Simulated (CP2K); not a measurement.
# SiCl4 (silicon tetrachloride) at AM1

What is the vertical ionisation energy of SiCl4 (silicon tetrachloride) at AM1? 

Program for the calculation: CP2K 2026.2.

4 further runs of the same task are left out: 4 that didn't finish.

**1. The structure to begin with**

The species is SiCl4 (5 atoms), meant as a singlet with charge 0. As SMILES, `Cl[Si](Cl)(Cl)Cl`. The shape is that of a PBE0-D4/def2-TZVP optimisation.

Bond lengths: Cl1–Si2 2.021 Å, Si2–Cl3 2.022 Å, Si2–Cl4 2.022 Å, Si2–Cl5 2.021 Å. Angles: Cl1–Si2–Cl3 109.5°, Cl1–Si2–Cl4 109.5°, Cl1–Si2–Cl5 109.5°, Cl3–Si2–Cl4 109.5°, Cl3–Si2–Cl5 109.5°, Cl4–Si2–Cl5 109.5°.

**2. The energy at AM1**

Input file calc.inp:

```
&GLOBAL
  PROJECT_NAME calc
  RUN_TYPE ENERGY
  PRINT_LEVEL MEDIUM
&END GLOBAL

&FORCE_EVAL
  METHOD QUICKSTEP
  &DFT
    CHARGE 0
    MULTIPLICITY 1
    ! Quickstep
    &QS
      METHOD AM1
      EPS_DEFAULT 1.0E-10
      &SE
        &COULOMB
          CUTOFF [angstrom] 50
          RC_RANGE [angstrom] 0
        &END COULOMB
        &EXCHANGE
          CUTOFF [angstrom] 50
          RC_RANGE [angstrom] 0
        &END EXCHANGE
      &END SE
    &END QS
    ! no periodic images
    &POISSON
      PERIODIC NONE
      POISSON_SOLVER ANALYTIC
    &END POISSON
    &SCF
      SCF_GUESS ATOMIC
      EPS_SCF 1.0E-07
      MAX_SCF 100
      ADDED_MOS 4
      &DIAGONALIZATION
        ALGORITHM STANDARD
      &END DIAGONALIZATION
      &MIXING
        METHOD DIRECT_P_MIXING
        ALPHA 0.4
      &END MIXING
    &END SCF
    ! extra output
    &PRINT
      &MOMENTS
        PERIODIC F
        REFERENCE COM
        MAX_MOMENT 1
      &END MOMENTS
      &MO ON
        ENERGIES T
        OCCUPATION_NUMBERS T
        NDIGITS 6
        &EACH
          QS_SCF 0
        &END EACH
        ADD_LAST NUMERIC
      &END MO
      &HIRSHFELD OFF
      &END HIRSHFELD
    &END PRINT
  &END DFT
  ! structure
  &SUBSYS
    &CELL
      ABC [angstrom] 14.9 15.1 15.2
      PERIODIC NONE
    &END CELL
    &COORD
      SCALED T
      Cl   0.42052013   0.47083775   0.60652632
      Si   0.48579530   0.47566556   0.49003947
      Cl   0.59622483   0.39810265   0.49572368
      Cl   0.40377517   0.43181126   0.39347368
      Cl   0.52266107   0.60189735   0.46443421
    &END COORD
  &END SUBSYS
&END FORCE_EVAL
```

On the command line:

```bash
$ OMP_NUM_THREADS=1 cp2k.psmp -i calc.inp > calc.out 2>&1
```

The log of the run:

```text
CP2K| version string:                                       CP2K version 2026.2
 CP2K| Input file name                                                  calc.inp

 GLOBAL| Basis set file name                                           BASIS_SET
 GLOBAL| Potential file name                                           POTENTIAL
 GLOBAL| Coordinate file name                                      __STD_INPUT__
 GLOBAL| Method name                                                        CP2K
 GLOBAL| Project name                                                       calc
 GLOBAL| Run type                                                         ENERGY
 GLOBAL| FFT library                                                       FFTW3
 GLOBAL| Diagonalization library                                       ScaLAPACK
 GLOBAL| Global print level                                               MEDIUM
 GLOBAL| Total number of message passing processes                             1
 GLOBAL| Number of threads for this process                                    1
 GLOBAL| CPU model name                                                  UNKNOWN

 CELL| Volume [angstrom^3]:                                          3419.848000
 CELL| Vector a [angstrom]:      14.900     0.000     0.000   |a| =    14.900000
 CELL| Vector b [angstrom]:       0.000    15.100     0.000   |b| =    15.100000
 CELL| Vector c [angstrom]:       0.000     0.000    15.200   |c| =    15.200000
 CELL| Angle (b,c), alpha [degree]:                                    90.000000
 CELL| Angle (a,c), beta  [degree]:                                    90.000000
 CELL| Angle (a,b), gamma [degree]:                                    90.000000
 CELL| Numerically orthorhombic:                                             YES
 CELL| Periodicity                                                          NONE

 GENERATE|  Preliminary Number of Bonds generated:                             0
 GENERATE|  Achieved consistency in connectivity generation.

                                   2008 - 2015

 SEMIEMPIRICAL|                             Coulomb Integral cutoff/taper values
 SEMIEMPIRICAL| Cutoff [a.u.]                                             94.486
 SEMIEMPIRICAL| Taper  [a.u.]                                             94.486
 SEMIEMPIRICAL| Range  [a.u.]                                              0.000

 SEMIEMPIRICAL|                            Exchange Integral cutoff/taper values
 SEMIEMPIRICAL| Cutoff [a.u.]                                             94.486
 SEMIEMPIRICAL| Taper  [a.u.]                                             94.486
 SEMIEMPIRICAL| Range  [a.u.]                                              0.000

 ATOMIC KIND INFORMATION

  1. Atomic kind: Cl                                    Number of atoms:       4

     Orbital Basis Set                                           Chlorine_STO-6G

       Number of orbital shell sets:                                           2
       Number of orbital shells:                                               2
       Number of primitive Cartesian functions:                               12
       Number of Cartesian basis functions:                                    4
       Number of spherical basis functions:                                    4
       Norm type:                                                              2

     AE Potential information for                                       Chlorine
       Gaussian exponent of the core charge distribution:               2.040608
       Electronic configuration (s p d ...):                       2   5   0   0

  2. Atomic kind: Si                                    Number of atoms:       1

     Orbital Basis Set                                            Silicon_STO-6G

       Number of orbital shell sets:                                           2
       Number of orbital shells:                                               2
       Number of primitive Cartesian functions:                               12
       Number of Cartesian basis functions:                                    4
       Number of spherical basis functions:                                    4
       Norm type:                                                              2

     AE Potential information for                                        Silicon
       Gaussian exponent of the core charge distribution:               1.623245
       Electronic configuration (s p d ...):                       2   2   0   0

 MOLECULE KIND INFORMATION

 All atoms are their own molecule, skipping detailed information

 TOTAL NUMBERS AND MAXIMUM NUMBERS

  Total number of            - Atomic kinds:                                   2
                             - Atoms:                                          5
                             - Shell sets:                                    10
                             - Shells:                                        10
                             - Primitive Cartesian functions:                 60
                             - Cartesian basis functions:                     20
                             - Spherical basis functions:                     20

  Maximum angular momentum of the orbital basis functions:                     1

 MODULE QUICKSTEP: ATOMIC COORDINATES IN ANGSTROM

   Atom Kind Element         X             Y             Z       Z(eff)     Mass
      1    1 Cl   17      6.265750      7.109650      9.219200   7.0000  35.4530
      2    2 Si   14      7.238350      7.182550      7.448600   4.0000  28.0855
      3    1 Cl   17      8.883750      6.011350      7.535000   7.0000  35.4530
      4    1 Cl   17      6.016250      6.520350      5.980800   7.0000  35.4530
      5    1 Cl   17      7.787650      9.088650      7.059400   7.0000  35.4530

 SCF PARAMETERS         Density guess:                                    ATOMIC
                        --------------------------------------------------------
                        max_scf:                                             100
                        max_scf_history:                                       0
                        max_diis:                                              4
                        --------------------------------------------------------
                        eps_scf:                                        1.00E-07
                        eps_scf_history:                                0.00E+00
                        eps_diis:                                       1.00E-01
                        eps_eigval:                                     1.00E-05
                        --------------------------------------------------------
                        level_shift [a.u.]:                             0.000000
                        added MOs                                         4    0
                        --------------------------------------------------------
                        Mixing method:                           DIRECT_P_MIXING
                        --------------------------------------------------------
                        No outer SCF

 PW_GRID| Information for grid number                                          1
 PW_GRID| Cutoff [a.u.]                                                      1.0
 PW_GRID| spherical cutoff:                                                   NO
 PW_GRID|   Bounds   1             -7       7                Points:          15
 PW_GRID|   Bounds   2             -7       7                Points:          15
 PW_GRID|   Bounds   3             -7       7                Points:          15
 PW_GRID| Volume element (a.u.^3)   6.838         Volume (a.u.^3)     23078.2785
 PW_GRID| Grid span                                                    FULLSPACE

 POISSON| Solver                                                        ANALYTIC
 POISSON| Periodicity                                                       NONE

 Extrapolation method: initial_guess

 Number of electrons:                                                         32
 Number of occupied orbitals:                                                 16
 Number of molecular orbitals:                                                20

 Number of orbital functions:                                                 20
 Number of independent orbital functions:                                     20

 SCF WAVEFUNCTION OPTIMIZATION

  Step     Update method      Time    Convergence         Total energy    Change
  ------------------------------------------------------------------------------
     1 P_Mix/Diag. 0.40E+00    0.0     0.63028207       -55.3790200695 -5.54E+01
     2 P_Mix/Diag. 0.40E+00    0.0     0.29917297       -56.3901955049 -1.01E+00
     3 P_Mix/Diag. 0.40E+00    0.0     0.20901338       -57.0658865613 -6.76E-01
     4 P_Mix/Diag. 0.40E+00    0.0     0.14633979       -57.5047704920 -4.39E-01
     5 P_Mix/Diag. 0.40E+00    0.0     0.10346004       -57.7842181722 -2.79E-01
     6 P_Mix/Diag. 0.40E+00    0.0     0.07418092       -57.9597678124 -1.76E-01
     7 DIIS/Diag.  0.84E-02    0.0     0.12574620       -58.0690676266 -1.09E-01
     8 P_Mix/Diag. 0.40E+00    0.0     0.00239433       -58.2452687357 -1.76E-01
     9 DIIS/Diag.  0.13E-03    0.0     0.00194667       -58.2452722875 -3.55E-06
    10 DIIS/Diag.  0.21E-03    0.0     0.00043550       -58.2452797345 -7.45E-06
    11 DIIS/Diag.  0.13E-03    0.0     0.00276862       -58.2452803638 -6.29E-07
    12 DIIS/Diag.  0.71E-03    0.0     0.00218165       -58.2452738282  6.54E-06
    13 DIIS/Diag.  0.26E-03    0.0     0.00122683       -58.2452797198 -5.89E-06
    14 DIIS/Diag.  0.45E-06    0.0     0.00000241       -58.2452805991 -8.79E-07
    15 DIIS/Diag.  0.19E-07    0.0     0.00000004       -58.2452805991 -6.27E-12

  *** SCF run converged in    15 steps ***

  Core-core repulsion energy [eV]:                           1930.54463718637999
  Core Hamiltonian energy [eV]:                             -2629.64225953359119
  Two-electron integral energy [eV]:                        -1771.67413173677801
  Electronic energy [eV]:                                   -3515.47932540198053

  Total energy [eV]:                                        -1584.93468821560032

  Atomic reference energy [eV]:                              1577.52420201530254
  Heat of formation [kcal/mol]:                              -170.88988501916947

 MO| EIGENVALUES AND OCCUPATION NUMBERS
 MO|
 MO|  Index      Eigenvalue [a.u.]        Eigenvalue [eV]             Occupation
 MO|      1              -1.400641             -38.113387               2.000000
 MO|      2              -1.400635             -38.113204               2.000000
 MO|      3              -1.400629             -38.113059               2.000000
 MO|      4              -1.388365             -37.779338               2.000000
 MO|      5              -0.715467             -19.468853               2.000000
 MO|      6              -0.623983             -16.979435               2.000000
 MO|      7              -0.623979             -16.979329               2.000000
 MO|      8              -0.623978             -16.979301               2.000000
 MO|      9              -0.497264             -13.531240               2.000000
 MO|     10              -0.497263             -13.531217               2.000000
 MO|     11              -0.481604             -13.105120               2.000000
 MO|     12              -0.481602             -13.105063               2.000000
 MO|     13              -0.481600             -13.105012               2.000000
 MO|     14              -0.477744             -13.000086               2.000000
 MO|     15              -0.477742             -13.000025               2.000000
 MO|     16              -0.477742             -13.000012               2.000000
 MO|     17              -0.060753              -1.653171               0.000000
 MO|     18              -0.060751              -1.653128               0.000000
 MO|     19              -0.060750              -1.653103               0.000000
 MO|     20              -0.054232              -1.475721               0.000000
 MO| Sum:                                                              32.000000
 MO| E(Fermi):           -0.477742 a.u.        -13.000012 eV
 MO| Band gap:            0.416989 a.u.         11.346841 eV

 POPULATION ANALYSIS

  # Atom   Element   Kind        Atomic population                    Net charge
       1      Cl        1                 7.276883                     -0.276883
       3      Cl        1                 7.276898                     -0.276898
       4      Cl        1                 7.276894                     -0.276894
       5      Cl        1                 7.276884                     -0.276884
       2      Si        2                 2.892441                      1.107559
 # Total charge                          32.000000                      0.000000

 SE_DIPOLE| Dipole type                                             non-periodic
 SE_DIPOLE| Moment [a.u.]           0.00001823      -0.00015902      -0.00002496
 SE_DIPOLE| Moment [Debye]          0.00004632      -0.00040418      -0.00006345
 SE_DIPOLE| Derivative [a.u.]       0.00000000       0.00000000       0.00000000

 ENERGY| Total FORCE_EVAL ( QS ) energy [hartree]            -58.245280599124214

 MEMORY| Estimated peak process memory [MiB]                                 138

 -------------------------------------------------------------------------------
 ----                             MULTIGRID INFO                            ----
 -------------------------------------------------------------------------------
 total grid count     :           600              cutoff [a.u.]            1.00

 -------------------------------------------------------------------------------
 -                                                                             -
 -                                T I M I N G                                  -
 -                                                                             -
 -------------------------------------------------------------------------------
 SUBROUTINE                       CALLS  ASD         SELF TIME        TOTAL TIME
                                MAXIMUM       AVERAGE  MAXIMUM  AVERAGE  MAXIMUM
 CP2K                                 1  1.0    0.003    0.003    0.027    0.027
 qs_energies                          1  2.0    0.000    0.000    0.020    0.020
 scf_env_do_scf                       1  3.0    0.000    0.000    0.019    0.019
 scf_env_do_scf_inner_loop           15  4.0    0.001    0.001    0.019    0.019
 qs_scf_new_mos                      15  5.0    0.000    0.000    0.014    0.014
 calculate_dm_sparse                 15  6.0    0.000    0.000    0.009    0.009
 cp_dbcsr_plus_fm_fm_t               15  7.0    0.000    0.000    0.008    0.008
 dbcsr_multiply_generic              15  8.0    0.000    0.000    0.006    0.006
 qs_ks_update_qs_env                 15  5.0    0.000    0.000    0.004    0.004
 rebuild_ks_matrix                   15  6.0    0.000    0.000    0.004    0.004
 build_se_fock_matrix                15  7.0    0.000    0.000    0.003    0.003
 make_m2s                            30  9.0    0.000    0.000    0.003    0.003
 qs_init_subsys                       1  2.0    0.001    0.001    0.003    0.003
 build_fock_matrix_coulomb           15  8.0    0.000    0.000    0.003    0.003
 dbcsr_finalize                     268 10.1    0.001    0.001    0.002    0.002
 -------------------------------------------------------------------------------

 -------------------------------------------------------------------------------
```

Run time: 0.26 s. Hardware: 1 thread of Arm Neoverse V1, shared host.

[end of part 1 of 2]
